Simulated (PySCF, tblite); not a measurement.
# C₆H₁₅P: protonation, NMR shifts

What do calculations give for the protonation, NMR shifts of C₆H₁₅P (`CCP(CC)CC`)?

Programs: tblite 0.8.0 and PySCF 2.14.0, with routines of our own; each step states its level. All values are computed. Atoms count from 0.

## 1. The system as given

22 atoms, charge 0, multiplicity 1; geometry from: start built from the parent or by distance geometry.

## 2. Optimising the geometry with GFN2-xTB

What the job is given:

```
{"job": {"kind": "relax", "xc": "GFN2-xTB", "basis": "xTB"}, "charge": 0, "multiplicity": 1}
C     -1.585500    -2.270200     0.320700
C     -0.272700    -1.553300     0.451500
P     -0.100700    -0.082800    -0.613200
C      1.560300     0.538200    -0.150400
C      2.672900    -0.322100    -0.720300
C     -1.184000     1.118000     0.313200
C     -1.214700     2.498500    -0.339600
H     -2.422500    -1.614500     0.640200
H     -1.771100    -2.581200    -0.710600
H     -1.634500    -3.164400     0.958100
H     -0.114300    -1.284100     1.514700
H      0.521000    -2.277400     0.209600
H      1.672600     1.556800    -0.461800
H      1.666700     0.535200     0.952200
H      2.610300    -0.321900    -1.824900
H      2.639000    -1.349700    -0.350800
H      3.651900     0.104800    -0.453600
H     -2.198200     0.716700     0.362500
H     -0.818600     1.217000     1.361900
H     -0.218400     2.967700    -0.338900
H     -1.893400     3.164500     0.237400
H     -1.587100     2.442900    -1.359500
```

Launch:

```console
$ OMP_NUM_THREADS=1 python redox_run.py task.json out
```

One launch serves the whole session: the jobs run in the order shown.

What it wrote:

```text
step      E/eV     max force
  0    -625.88347    1.601
  1    -625.99636    0.647
  2    -626.01254    0.258
  3    -626.01872    0.127
  4    -626.02140    0.120
  5    -626.02451    0.126
  6    -626.02638    0.108
  7    -626.02783    0.068
  8    -626.02897    0.088
  9    -626.02997    0.108
 10    -626.03068    0.084
 11    -626.03118    0.062
 12    -626.03155    0.051
 13    -626.03186    0.048
 14    -626.03216    0.045
 15    -626.03247    0.045
 16    -626.03276    0.050
 17    -626.03297    0.030
 18    -626.03313    0.028
 19    -626.03324    0.022
 20    -626.03331    0.017
 21    -626.03335    0.014
 22    -626.03339    0.015
 23    -626.03343    0.016
 24    -626.03346    0.015
 25    -626.03348    0.007
```

Step by step:

```
step  energy from step 0 (eV)  largest force (eV/Å)
   0                   0.0000                1.6015
   1                  -0.1129                0.6473
   2                  -0.1291                0.2581
   3                  -0.1353                0.1271
   4                  -0.1379                0.1196
   5                  -0.1410                0.1256
   6                  -0.1429                0.1078
   7                  -0.1444                0.0677
   8                  -0.1455                0.0875
   9                  -0.1465                0.1076
  10                  -0.1472                0.0837
  11                  -0.1477                0.0622
  12                  -0.1481                0.0505
  13                  -0.1484                0.0482
  14                  -0.1487                0.0446
  15                  -0.1490                0.0454
  16                  -0.1493                0.0497
  17                  -0.1495                0.0300
  18                  -0.1497                0.0278
  19                  -0.1498                0.0223
  20                  -0.1498                0.0171
  21                  -0.1499                0.0140
  22                  -0.1499                0.0149
  23                  -0.1500                0.0157
  24                  -0.1500                0.0150
  25                  -0.1500                0.0073
```

Distances of close pairs at the start and the end, largest changes first:

```
  bond  before (Å)  after (Å)  change (Å)
 C1–P2       1.824      1.867      +0.043
 P2–C3       1.833      1.867      +0.034
C6–H20       1.112      1.089      -0.023
 C0–H7       1.110      1.088      -0.023
C3–H12       1.071      1.093      +0.022
 C0–C1       1.501      1.523      +0.021
C5–H18       1.115      1.094      -0.020
C4–H14       1.106      1.088      -0.018
```

The final coordinates are the input of the step that follows.

## 3. Vibrational analysis with GFN2-xTB

What the job is given:

```
{"job": {"kind": "ir", "xc": "GFN2-xTB", "basis": "xTB"}, "charge": 0, "multiplicity": 1}
C     -1.603681    -2.264699     0.329673
C     -0.268389    -1.546904     0.472923
P     -0.129467    -0.080036    -0.673841
C      1.552836     0.514019    -0.123340
C      2.680268    -0.315336    -0.723074
C     -1.160665     1.118914     0.319008
C     -1.215326     2.498528    -0.323032
H     -2.427420    -1.621775     0.631729
H     -1.765245    -2.560044    -0.705049
H     -1.625020    -3.158522     0.951225
H     -0.112226    -1.223050     1.506661
H      0.537623    -2.235674     0.206924
H      1.651194     1.548511    -0.462510
H      1.607509     0.506920     0.969699
H      2.601536    -0.331196    -1.808083
H      2.643621    -1.341757    -0.364692
H      3.648169     0.105002    -0.454341
H     -2.171879     0.706329     0.364579
H     -0.771910     1.183291     1.340051
H     -0.230716     2.960535    -0.339882
H     -1.887554     3.151720     0.231222
H     -1.574079     2.423996    -1.347549
```

What it wrote:

```text
mode    cm-1     km/mol
  1      25.5      0.01
  2      82.8      0.29
  3      83.4      0.28
  4     161.7      0.15
  5     162.0      0.14
  6     164.6      0.23
  7     210.9      0.34
  8     211.3      0.36
  9     235.3      0.05
 10     316.8      0.07
 11     340.0      0.39
 12     340.1      0.39
 13     640.6      4.99
 14     689.1     22.80
 15     689.2     22.73
 16     761.6     25.31
 17     761.9     25.31
 18     782.8     31.75
 19     979.1      2.39
 20     979.1      2.38
 21     999.3      1.65
 22    1019.2      3.76
 23    1019.4      3.75
 24    1024.1      1.89
 25    1075.3      0.03
 26    1079.6      3.55
 27    1079.8      3.57
 28    1226.9      1.24
 29    1227.1      1.24
 30    1230.4      1.45
 31    1257.8      8.28
 32    1262.5      7.48
 33    1262.7      7.44
 34    1410.8      0.39
 35    1411.2      2.18
 36    1411.3      2.23
 37    1438.8      0.22
 38    1449.8      0.12
 39    1450.0      0.12
 40    1498.8      0.50
 41    1499.3      3.67
 42    1499.5      3.45
 43    1502.9      4.65
 44    1503.8      0.47
 45    1504.0      0.54
 46    2919.9      3.36
 47    2920.2      3.26
 48    2929.1     75.53
 49    2951.4      0.12
 50    2956.2     27.54
 51    2956.3     27.57
 52    3013.5     59.07
 53    3013.8     63.48
 54    3013.9     27.35
 55    3027.7     50.73
 56    3028.1     29.50
 57    3028.4     24.90
 58    3034.6     17.23
 59    3035.2     25.29
 60    3035.3     24.53
ZPE 513.348  H(298)-E 544.574  G(298)-E 422.603 kJ/mol  S 409.09 J/(mol K)
```

Which atoms move in the most intense modes:

```
cm⁻¹  km/mol                         atoms
 783    31.8                              
2929    75.5  H13 32 %, H18 31 %, H10 28 %
2956    27.5            H12 52 %, H17 37 %
2956    27.6            H11 60 %, H17 23 %
3014    59.1                      H20 82 %
3014    63.5             H16 61 %, H9 26 %
3028    50.7              H8 43 %, H7 28 %
3028    29.5   H21 35 %, H19 21 %, H8 14 %
```

## 4. Optimising the geometry at PBE0-D3(BJ)/def2-SVP

The job, as its differences from that of step 3:

```diff
@@ -1,2 +1,2 @@
-{"job": {"kind": "ir", "xc": "GFN2-xTB", "basis": "xTB"}, "charge": 0, "multiplicity": 1}
+{"job": {"xc": "PBE0", "basis": "def2-SVP", "d3": "d3bj", "grid": 1, "kind": "geom"}, "charge": 0, "multiplicity": 1}
 C     -1.603681    -2.264699     0.329673
```

What it wrote:

```text
step   0  E = -578.34337197  max force = 0.011324
step   1  E = -578.34548369  max force = 0.002194
step   2  E = -578.34552003  max force = 0.000096
step   3  E = -578.34552102  max force = 0.000122
optimisation converged
```

Run time: 52 s. Hardware: 1 thread of Arm Neoverse V2, shared host; peak memory 0.76 GiB.

Along the way:

```
step  energy from step 0 (eV)  largest force component (eV/Å)
   0                   0.0000                          0.5823
   1                  -0.0575                          0.1128
   2                  -0.0585                          0.0049
   3                  -0.0585                          0.0063
```

Distances of close pairs at the start and the end, largest changes first:

```
  bond  before (Å)  after (Å)  change (Å)
 C0–H7       1.088      1.101      +0.014
C6–H19       1.088      1.101      +0.014
C4–H15       1.088      1.101      +0.014
C4–H14       1.088      1.101      +0.013
C6–H21       1.088      1.101      +0.013
 C0–H8       1.088      1.101      +0.013
C4–H16       1.089      1.101      +0.012
 C0–H9       1.089      1.101      +0.012
```

The end geometry stands in the next job.

```
                         at the end point                value
  point group (found at 0.08 Å tolerance)                   C3
rotational constants (GHz, main isotopes)  1.849, 1.846, 1.015
                        dipole moment (D)                 1.23
```

## 5. Harmonic vibrations (C₆H₁₅P): PBE0-D3(BJ)/def2-SVP

What the job is given:

```
{"job": {"xc": "PBE0", "basis": "def2-SVP", "d3": "d3bj", "grid": 2, "kind": "hessian"}, "charge": 0, "multiplicity": 1}
C     -1.610699    -2.286739     0.322089
C     -0.281439    -1.560226     0.469672
P     -0.125742    -0.072823    -0.637852
C      1.567072     0.507408    -0.128022
C      2.696215    -0.308135    -0.741995
C     -1.162572     1.134283     0.327110
C     -1.226963     2.516198    -0.308024
H     -2.459606    -1.651205     0.619500
H     -1.781643    -2.596669    -0.720505
H     -1.644578    -3.189154     0.952159
H     -0.109424    -1.259318     1.518887
H      0.545233    -2.237701     0.197844
H      1.646945     1.557541    -0.455299
H      1.638821     0.515379     0.974642
H      2.630526    -0.315407    -1.841069
H      2.674838    -1.356229    -0.404348
H      3.680277     0.101558    -0.465720
H     -2.175507     0.701385     0.379923
H     -0.791057     1.193510     1.366080
H     -0.237674     2.999258    -0.338454
H     -1.896872     3.184151     0.255489
H     -1.598047     2.461620    -1.343263
```

What it wrote:

```text
coarse grid: 17440 points
cycle   1  E = -578.2208851858  dE =  2.318e-01  |g| = 4.182e-01  |ddm| = 4.417e+00
cycle   2  E = -578.2136080481  dE =  7.277e-03  |g| = 4.637e-01  |ddm| = 1.069e+00
cycle   3  E = -578.2718080550  dE = -5.820e-02  |g| = 2.364e-02  |ddm| = 4.829e-01
cycle   4  E = -578.2719079559  dE = -9.990e-05  |g| = 1.472e-02  |ddm| = 6.426e-02
cycle   5  E = -578.2719672655  dE = -5.931e-05  |g| = 2.882e-03  |ddm| = 2.425e-02
cycle   6  E = -578.2719692441  dE = -1.979e-06  |g| = 5.052e-04  |ddm| = 3.265e-03
final grid: 159760 points
cycle   7  E = -578.3455883014  dE = -4.073e-05  |g| = 1.021e-02  |ddm| = 4.310e-02
cycle   8  E = -578.3455785572  dE =  9.744e-06  |g| = 1.192e-02  |ddm| = 2.108e-02
cycle   9  E = -578.3456163399  dE = -3.778e-05  |g| = 3.578e-04  |ddm| = 1.178e-02
cycle  10  E = -578.3456163698  dE = -2.985e-08  |g| = 1.718e-04  |ddm| = 7.487e-04
cycle  11  E = -578.3456163774  dE = -7.639e-09  |g| = 2.785e-05  |ddm| = 2.088e-04
cycle  12  E = -578.3456163776  dE = -1.912e-10  |g| = 7.897e-06  |ddm| = 5.087e-05
cycle  13  E = -578.3456163776  dE = -1.967e-11  |g| = 1.978e-06  |ddm| = 1.152e-05
converged SCF energy = -578.3456163776

mode    cm-1
  1      56.6
  2      85.8
  3      85.9
  4     158.7
  5     158.8
  6     170.5
  7     239.0
  8     239.3
  9     244.2
 10     327.1
 11     367.5
 12     367.6
 13     626.9
 14     680.4
 15     680.5
 16     750.1
 17     750.1
 18     767.4
 19     976.9
 20     978.0
 21     978.2
 22    1005.6
 23    1005.8
 24    1016.4
 25    1075.9
 26    1081.5
 27    1081.7
 28    1248.8
 29    1249.0
 30    1254.5
 31    1263.9
 32    1264.1
 33    1277.6
 34    1391.7
 35    1391.7
 36    1391.8
 37    1431.2
 38    1438.8
 39    1438.9
 40    1467.6
 41    1469.5
 42    1469.5
 43    1474.6
 44    1474.6
 45    1474.8
 46    3042.2
 47    3044.3
 48    3044.5
 49    3053.1
 50    3053.2
 51    3053.8
 52    3108.6
 53    3108.8
 54    3109.2
 55    3143.5
 56    3144.5
 57    3144.6
 58    3149.9
 59    3150.4
 60    3150.6
ZPE 522.349  H(298)-E 553.026  G(298)-E 432.800 kJ/mol  S 403.24 J/(mol K)
```

It took 23 min on 1 thread of Arm Neoverse V2, shared host; peak memory 2.7 GiB.

Zero-point energy 522.35 kJ/mol (xTB gave 513.35).

## 6. Single point (C6H15P): wB97X-D3(BJ)/def2-TZVP

Geometry: PBE0-D3(BJ)/def2-SVP.

The job, as its differences from that of step 5:

```diff
@@ -1,2 +1,2 @@
-{"job": {"xc": "PBE0", "basis": "def2-SVP", "d3": "d3bj", "grid": 2, "kind": "hessian"}, "charge": 0, "multiplicity": 1}
+{"job": {"kind": "sp", "xc": "wB97X", "basis": "def2-TZVP", "d3": "d3bj", "grid": 2}, "charge": 0, "multiplicity": 1}
 C     -1.610699    -2.286739     0.322089
```

What it wrote:

```text
coarse grid: 17440 points
cycle   1  E = -579.2969074317  dE =  5.946e-01  |g| = 2.619e-01  |ddm| = 3.123e+00
cycle   2  E = -579.3169085972  dE = -2.000e-02  |g| = 1.038e-01  |ddm| = 3.466e-01
cycle   3  E = -579.3195326950  dE = -2.624e-03  |g| = 4.077e-02  |ddm| = 1.100e-01
cycle   4  E = -579.3200133533  dE = -4.807e-04  |g| = 5.235e-03  |ddm| = 4.981e-02
cycle   5  E = -579.3200270140  dE = -1.366e-05  |g| = 1.843e-03  |ddm| = 1.416e-02
cycle   6  E = -579.3200285057  dE = -1.492e-06  |g| = 6.260e-04  |ddm| = 5.614e-03
final grid: 159760 points
cycle   7  E = -579.3017919609  dE = -7.117e-05  |g| = 3.673e-03  |ddm| = 4.246e-02
cycle   8  E = -579.3017942069  dE = -2.246e-06  |g| = 2.388e-03  |ddm| = 6.029e-03
cycle   9  E = -579.3017955131  dE = -1.306e-06  |g| = 2.897e-04  |ddm| = 1.663e-03
cycle  10  E = -579.3017955512  dE = -3.815e-08  |g| = 7.453e-05  |ddm| = 7.285e-04
cycle  11  E = -579.3017955535  dE = -2.270e-09  |g| = 2.757e-05  |ddm| = 1.712e-04
converged SCF energy = -579.3017955535
```

It took 42 s on 1 thread of Arm Neoverse V2, shared host; peak memory 1.6 GiB.

Orbitals, density, ELF and potential are computed afterwards from the orbital file.

Frontier orbitals at wB97X/def2-TZVP, with the share of their density that lies nearest to each atom:

```
orbital  energy (eV)                               lies on
   HOMO        -8.62                               P2 65 %
   LUMO         2.96  P2 15 %; H8, H9, H12 about 10 % each
```

ELF in a plane through or near 15 of the atoms.

Values, 10 rows by 14 columns:
```
0.00 0.00 0.00 0.00 0.00 0.00 0.00 0.00 0.00 0.00 0.00 0.00 0.00 0.00
0.00 0.00 0.00 0.00 0.00 0.00 0.03 0.04 0.15 0.46 0.01 0.00 0.00 0.00
0.00 0.00 0.00 0.00 0.00 0.00 0.99 0.98 0.91 0.99 0.58 0.00 0.00 0.00
0.00 0.00 0.00 0.00 0.94 0.95 0.04 0.49 0.86 0.17 0.01 0.00 0.00 0.00
0.00 0.00 0.46 0.22 0.43 0.90 0.43 0.78 0.22 1.00 0.98 0.01 0.00 0.00
0.00 0.02 0.97 0.99 0.32 0.65 0.61 0.56 0.13 0.02 0.03 0.00 0.00 0.00
0.00 0.00 0.04 0.50 1.00 0.19 0.56 0.21 0.85 0.92 1.00 0.51 0.00 0.00
0.00 0.00 0.00 0.09 0.39 0.01 0.99 0.65 0.62 0.98 0.34 0.00 0.00 0.00
0.00 0.00 0.00 0.00 0.00 0.00 0.02 0.00 0.59 0.97 0.53 0.00 0.00 0.00
0.00 0.00 0.00 0.00 0.00 0.00 0.00 0.00 0.00 0.00 0.00 0.00 0.00 0.00
```
The map spans 12.6 Å across and 11.8 Å up, centred on the molecule. Atoms in the plane (x, y in Å): C0 (-2.8, -0.5), C1 (-1.6, 0.4), C3 (1.1, 1.2), C4 (1.0, 2.6), C5 (0.5, -1.6), C6 (1.8, -2.2), H7 (-2.6, -1.5), H9 (-3.7, -0.2), H11 (-1.8, 1.5), H12 (2.2, 0.8), H15 (0.0, 3.0), H16 (1.7, 3.3), H17 (-0.4, -2.3), H19 (2.6, -1.5), H20 (2.0, -3.1).

log10 of the density (e/Å³) in the same plane.

Values, 10 rows by 14 columns:
```
-4.0 -4.0 -4.0 -4.0 -4.0 -4.0 -4.0 -4.0 -4.0 -4.0 -4.0 -4.0 -4.0 -4.0
-4.0 -4.0 -4.0 -4.0 -4.0 -3.7 -2.6 -2.2 -2.0 -2.1 -2.9 -4.0 -4.0 -4.0
-4.0 -4.0 -4.0 -4.0 -3.3 -2.6 -1.0 -0.2 -0.1 -0.4 -1.9 -3.7 -4.0 -4.0
-4.0 -4.0 -3.7 -2.9 -1.4 -0.8 -1.3 -0.4  0.2 -0.8 -2.0 -3.5 -4.0 -4.0
-4.0 -3.3 -2.0 -1.4 -0.6  0.2 -0.5 -0.2  0.6  0.3 -1.1 -2.9 -4.0 -4.0
-4.0 -2.8 -1.0  0.2  0.3 -0.1 -0.3 -0.1 -0.9 -1.4 -1.7 -2.8 -4.0 -4.0
-4.0 -3.5 -2.1 -0.9  0.2 -1.1 -0.5  0.7  0.0  0.1 -0.2 -2.1 -3.6 -4.0
-4.0 -4.0 -3.5 -2.5 -2.0 -2.1 -0.7 -0.7 -0.3  0.2 -1.1 -2.7 -4.0 -4.0
-4.0 -4.0 -4.0 -4.0 -4.0 -3.4 -2.7 -2.6 -1.6 -1.3 -2.0 -3.4 -4.0 -4.0
-4.0 -4.0 -4.0 -4.0 -4.0 -4.0 -4.0 -4.0 -3.7 -3.5 -3.9 -4.0 -4.0 -4.0
```
The map spans 12.6 Å across and 11.8 Å up, centred on the molecule. Atoms in the plane (x, y in Å): C0 (-2.8, -0.5), C1 (-1.6, 0.4), C3 (1.1, 1.2), C4 (1.0, 2.6), C5 (0.5, -1.6), C6 (1.8, -2.2), H7 (-2.6, -1.5), H9 (-3.7, -0.2), H11 (-1.8, 1.5), H12 (2.2, 0.8), H15 (0.0, 3.0), H16 (1.7, 3.3), H17 (-0.4, -2.3), H19 (2.6, -1.5), H20 (2.0, -3.1).

On the surface of density 0.002 e/bohr³ the electrostatic potential runs from -1.32 V near P2 to 0.68 V near H17.

## 7. Relaxing the molecule with GFN2-xTB

This step treats C₆H₁₆P+, `CC[PH+](CC)CC`.

What the job is given:

```
{"job": {"kind": "relax", "xc": "GFN2-xTB", "basis": "xTB"}, "charge": 1, "multiplicity": 1}
C     -1.594500    -2.292900     0.316800
C     -0.292200    -1.551600     0.446700
P     -0.108300    -0.080400    -0.634700
C      1.564600     0.522000    -0.148600
C      2.693000    -0.312000    -0.730700
C     -1.173600     1.132600     0.318300
C     -1.226500     2.522000    -0.319000
H     -2.448200    -1.642200     0.624500
H     -1.772600    -2.603500    -0.721700
H     -1.653900    -3.191800     0.957500
H     -0.116300    -1.263300     1.512000
H      0.536800    -2.244400     0.197700
H      1.635800     1.559900    -0.438700
H      1.646200     0.513500     0.965800
H      2.623100    -0.298500    -1.840600
H      2.668500    -1.354300    -0.383300
H      3.681500     0.107700    -0.462700
H     -2.179000     0.690000     0.376400
H     -0.793100     1.199400     1.374500
H     -0.228400     3.002100    -0.329600
H     -1.904400     3.196700     0.260600
H     -1.601000     2.466500    -1.344000
H     -0.481500    -0.339700    -1.937200
```

What it wrote:

```text
step      E/eV     max force
  0    -628.43469    3.334
  1    -628.65925    1.622
  2    -628.76223    1.200
  3    -628.80771    1.139
  4    -628.85895    0.693
  5    -628.88493    0.341
  6    -628.89593    0.298
  7    -628.90637    0.288
  8    -628.91850    0.316
  9    -628.93556    0.391
 10    -628.95227    0.329
 11    -628.96540    0.230
 12    -628.97470    0.212
 13    -628.98283    0.223
 14    -628.99062    0.192
 15    -628.99639    0.184
 16    -629.00081    0.173
 17    -629.00521    0.168
 18    -629.00943    0.145
 19    -629.01262    0.097
 20    -629.01469    0.100
 21    -629.01625    0.106
 22    -629.01793    0.111
 23    -629.01970    0.096
 24    -629.02132    0.087
 25    -629.02283    0.093
 26    -629.02447    0.108
 27    -629.02633    0.091
 28    -629.02834    0.104
 29    -629.03036    0.124
 30    -629.03236    0.102
 31    -629.03437    0.097
 32    -629.03624    0.093
 33    -629.03776    0.080
 34    -629.03895    0.079
 35    -629.04002    0.082
 36    -629.04110    0.072
 37    -629.04209    0.064
 38    -629.04282    0.067
 39    -629.04331    0.054
 40    -629.04372    0.058
 41    -629.04420    0.058
 42    -629.04483    0.084
 43    -629.04568    0.103
 44    -629.04672    0.084
 45    -629.04780    0.072
 46    -629.04871    0.071
 47    -629.04949    0.062
 48    -629.05032    0.064
 49    -629.05123    0.058
 50    -629.05203    0.059
 51    -629.05259    0.049
 52    -629.05297    0.034
 53    -629.05331    0.049
 54    -629.05359    0.045
 55    -629.05381    0.035
 56    -629.05394    0.019
 57    -629.05399    0.014
 58    -629.05406    0.013
 59    -629.05410    0.010
 60    -629.05412    0.006
```

Step by step: (not every step is listed)

```
step  energy from step 0 (eV)  largest force (eV/Å)
   0                   0.0000                3.3345
   1                  -0.2246                1.6222
   2                  -0.3275                1.2003
   3                  -0.3730                1.1388
   4                  -0.4243                0.6927
   5                  -0.4502                0.3411
   6                  -0.4612                0.2978
   7                  -0.4717                0.2881
   8                  -0.4838                0.3163
  12                  -0.5400                0.2121
  16                  -0.5661                0.1729
  20                  -0.5800                0.0999
  24                  -0.5866                0.0873
  28                  -0.5936                0.1037
  32                  -0.6015                0.0933
  36                  -0.6064                0.0716
  40                  -0.6090                0.0580
  44                  -0.6120                0.0840
  48                  -0.6156                0.0637
  52                  -0.6183                0.0340
  55                  -0.6191                0.0345
  56                  -0.6192                0.0190
  57                  -0.6193                0.0136
  58                  -0.6194                0.0135
  59                  -0.6194                0.0102
  60                  -0.6194                0.0065
```

Close pairs (by a distance rule), those that changed most:

```
  bond  before (Å)  after (Å)  change (Å)
 P2–C5       1.875      1.819      -0.056
C6–H20       1.118      1.087      -0.031
C5–H18       1.125      1.095      -0.030
 C0–H7       1.117      1.087      -0.030
 P2–C3       1.843      1.819      -0.025
C4–H14       1.112      1.089      -0.024
 C0–C1       1.504      1.528      +0.024
C1–H10       1.118      1.095      -0.023
```

The end geometry stands in the next job.

(Part 1 of 3 ends here.)
